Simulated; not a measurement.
# CuAu: random occupations of a lattice, part 2 of 2

This session takes CuAu and sets out to see how the arrangement of the elements on one lattice changes energy, volume and gap.

DFT r2SCAN, scalar-relativistic, plane waves, PAW. The steps go on from the part before.

**5. Single point of the final cell**

input.yaml

```yaml
crystal:
  lattice:
    - [-5.911353, 3.701719, 1.981997]
    - [5.893911, 3.732043, -2.09497]
    - [-1.936305, -3.62779, -5.99141]
  atoms:
    - { symbol: Cu, position: [0.1390167144, 0.0278595411, 0.6825667413] }
    - { symbol: Cu, position: [0.2536643732, 0.7630492043, 0.4995599502] }
    - { symbol: Cu, position: [0.5821856278, 0.2069457637, 0.7896284626] }
    - { symbol: Cu, position: [0.6541683723, 0.5526840861, 0.7089113493] }
    - { symbol: Cu, position: [0.7129673318, 0.9023138584, 0.5956949105] }
    - { symbol: Cu, position: [0.2794958745, 0.0785166173, 0.3998201123] }
    - { symbol: Cu, position: [0.8190251864, 0.6195998157, 0.3985473002] }
    - { symbol: Cu, position: [0.8495897847, 0.9388510789, 0.3078862505] }
    - { symbol: Cu, position: [0.5252260287, 0.5244354325, 0.007833677] }
    - { symbol: Cu, position: [0.9407120281, 0.6467389104, 0.1056012047] }
    - { symbol: Au, position: [0.0410006105, 0.3376712015, 0.8984239352] }
    - { symbol: Au, position: [0.0844860699, 0.6935194957, 0.7822368108] }
    - { symbol: Au, position: [0.5464625427, 0.8497336377, 0.8769556409] }
    - { symbol: Au, position: [0.2102845935, 0.3752490431, 0.6047437402] }
    - { symbol: Au, position: [0.3878495287, 0.4712960658, 0.3218241982] }
    - { symbol: Au, position: [0.3955154594, 0.8030450653, 0.2028480423] }
    - { symbol: Au, position: [0.9937978974, 0.9848531363, 0.0090706161] }
    - { symbol: Au, position: [0.7242894373, 0.2443138834, 0.5034725661] }
    - { symbol: Au, position: [0.4520017774, 0.1671213897, 0.0825023971] }
    - { symbol: Au, position: [0.912253024, 0.3191543377, 0.2170291876] }
basis:
  ecutwfc: 500
kpoints:
  mp_grid: { grid: [3, 4, 4] }
hamiltonian:
  xc: r2scan
scf:
  occupations: { method: gaussian, width: 0.1 }
  n_extra_bands: 10
output:
  forces: true
  stress: true
  eigenvalues: true
  populations: true
  dos:
    method: { smearing: { sigma: 0.1, scheme: gaussian } }
    projected: true
    de: 0.02
```

Launch:

```
> dft run input.yaml --threads 4 --pin off --max-ram 9216MiB --backend cpu --events-out ev --progress --plain --runs-dir out
```

The program printed, shortened:

```text
Warning: RAYON_NUM_THREADS=4 ignored (pool sized by the plan → 4); use --threads N
scf.n_extra_bands = 10 over 190 filled bands (N_el = 380.0): the run solves 200 bands
[...]
Pseudopotentials: kind: paw
Pseudopotential: Cu, paw, valence charge 19, recommended cutoff 500 eV (meta_gga), Cu.paw
Pseudopotential: Au, paw, valence charge 19, recommended cutoff 500 eV (meta_gga), Au.paw
Functional definition: r2SCAN
[...]
Crystal: 20 atoms, lattice volume = 294.784 Å³
Basis set: ecut = 500 eV, 7493 PW (Γ), exchange–correlation on 216×216×216 points (64 copies of the dense FFT grid, shifted against one another)
Bands: 200, of which v1, the nominal top of the filled ones, is band 190 counted from 1 (189 counted from 0)
Symmetry: 1 space group operations
Space group: P1 (ITA 1), of the structure as read, at distance tolerance 6.7e-5 Å
k-points: 26 of 48 (time reversal used)
[...]
  atom   6  Cu     0.02260279     0.00250107     0.01863247
  atom   7  Cu    -0.00746721    -0.00916594    -0.00792349
  atom   8  Cu     0.00987900     0.01478142     0.00632726
[...]
--- Stress (GPa, compression-positive) ---
        0.182950      -0.055568      -0.094572
       -0.055568       1.793573       1.061944
       -0.094572       1.061944      -1.305944
  P = ⅓ Tr σ = 0.2235 GPa (2.235 kbar)
--- Band table (eV; the first three rows and the last of 26) ---
[...]
--- Löwdin populations: 20 sites ---
  site symbol       q [e]
     0     Cu     18.7868
     1     Cu     18.7835
     2     Cu     18.7953
     3     Cu     18.7673
     4     Cu     18.7763
     5     Cu     18.7741
     6     Cu     18.7837
     7     Cu     18.7977
     8     Cu     18.7835
     9     Cu     18.7982
    10     Au     18.9065
    11     Au     18.8876
    12     Au     18.9267
    13     Au     18.9067
    14     Au     18.9042
    15     Au     18.9181
    16     Au     18.9015
    17     Au     18.8985
    18     Au     18.8905
    19     Au     18.9153
  spilling = 0.008153 (of n_electrons = 380.000000)
```

Run time: 3.3 min. Hardware: 4 threads of Arm Neoverse V2, shared host; peak memory 3.1 GiB.

By site:

| atom | Löwdin electrons |
| --- | --- |
| Cu1 | 18.79 |
| Cu2 | 18.78 |
| Cu3 | 18.80 |
| Cu4 | 18.77 |
| Cu5 | 18.78 |
| Cu6 | 18.77 |
| Cu7 | 18.78 |
| Cu8 | 18.80 |
| Cu9 | 18.78 |
| Cu10 | 18.80 |
| Au11 | 18.91 |
| Au12 | 18.89 |
| Au13 | 18.93 |
| Au14 | 18.91 |
| Au15 | 18.90 |
| Au16 | 18.92 |
| Au17 | 18.90 |
| Au18 | 18.90 |
| Au19 | 18.89 |
| Au20 | 18.92 |

The Löwdin counts miss 3.10 of the 380 electrons, which the atomic orbitals do not span, so they are no charges.

From dos.tsv and pdos.tsv, broadened by 0.1 eV: states an atom by window (eV from the Fermi level), up to where the solved bands end:

```csv
from,to,total,Cu 3d,Au 5d,Au 6s,Cu 4s,Au 5p
-8,-7,0.325,0.009,0.133,0.114,0.066,0.001
-7,-6,1.144,0.064,0.879,0.098,0.096,0.002
-6,-5,1.361,0.136,1.103,0.049,0.058,0.002
-5,-4,1.491,0.301,1.077,0.047,0.044,0.002
-4,-3,1.732,0.820,0.800,0.040,0.044,0.001
-3,-2,2.640,2.062,0.491,0.030,0.027,0.001
-2,-1,1.840,1.428,0.325,0.037,0.036,0.001
-1,0,0.306,0.081,0.058,0.064,0.056,0.000
0,1,0.276,0.037,0.036,0.060,0.063,0.000
1,2,0.224,0.016,0.020,0.048,0.047,0.000
```

The projections are the largest ones alone and need not add up to the total; deeper states lie under the table's range.

In this step's main run the largest force is 0.13 eV/Å and the pressure 0.2 GPa.

Neighbours within 1.3 times the sum of the covalent radii:

| atom → neighbour | mean count | mean length (Å) | spread (Å) |
| --- | --- | --- | --- |
| Cu → Cu | 6.60 | 2.71 | 0.18 |
| Cu → Au | 5.70 | 2.76 | 0.15 |
| Au → Cu | 5.70 | 2.76 | 0.15 |
| Au → Au | 6.40 | 2.84 | 0.09 |

Coordination numbers: Cu 12-fold × 7, 13-fold × 3; Au 12-fold × 9, 13-fold × 1.

```
formation energy from the elements (eV/atom) : 0.012
volume (Å³/atom)                             : 14.74
gap on the mesh (eV)                         : 0.00
mean shift from the ideal sites (Å)          : 0.15
```

**6. What came out**

This closing draws on all 2 parts.

| quantity | value |
| --- | --- |
| elements placed on the fcc lattice at random (run before this session) | formation energy from the elements -0.001 eV/atom; volume 14.70 Å³/atom; gap on the mesh 0.00 eV; mean shift from the ideal sites 0.12 Å |
| elements placed on the fcc lattice with unlike neighbours (run before this session) | formation energy from the elements -0.016 eV/atom; volume 14.68 Å³/atom; gap on the mesh 0.00 eV; mean shift from the ideal sites 0.13 Å |
| elements placed on the fcc lattice with like neighbours | formation energy from the elements 0.012 eV/atom; volume 14.74 Å³/atom; gap on the mesh 0.00 eV; mean shift from the ideal sites 0.15 Å |

**Reading.** Against the elements the formation energy is -0.02 eV/atom at best, near zero. One draw a cell, in a box small enough for each atom to feel its images: these are samples, not averages. These runs have no spin-orbit coupling; with Au it would split and shift bands.
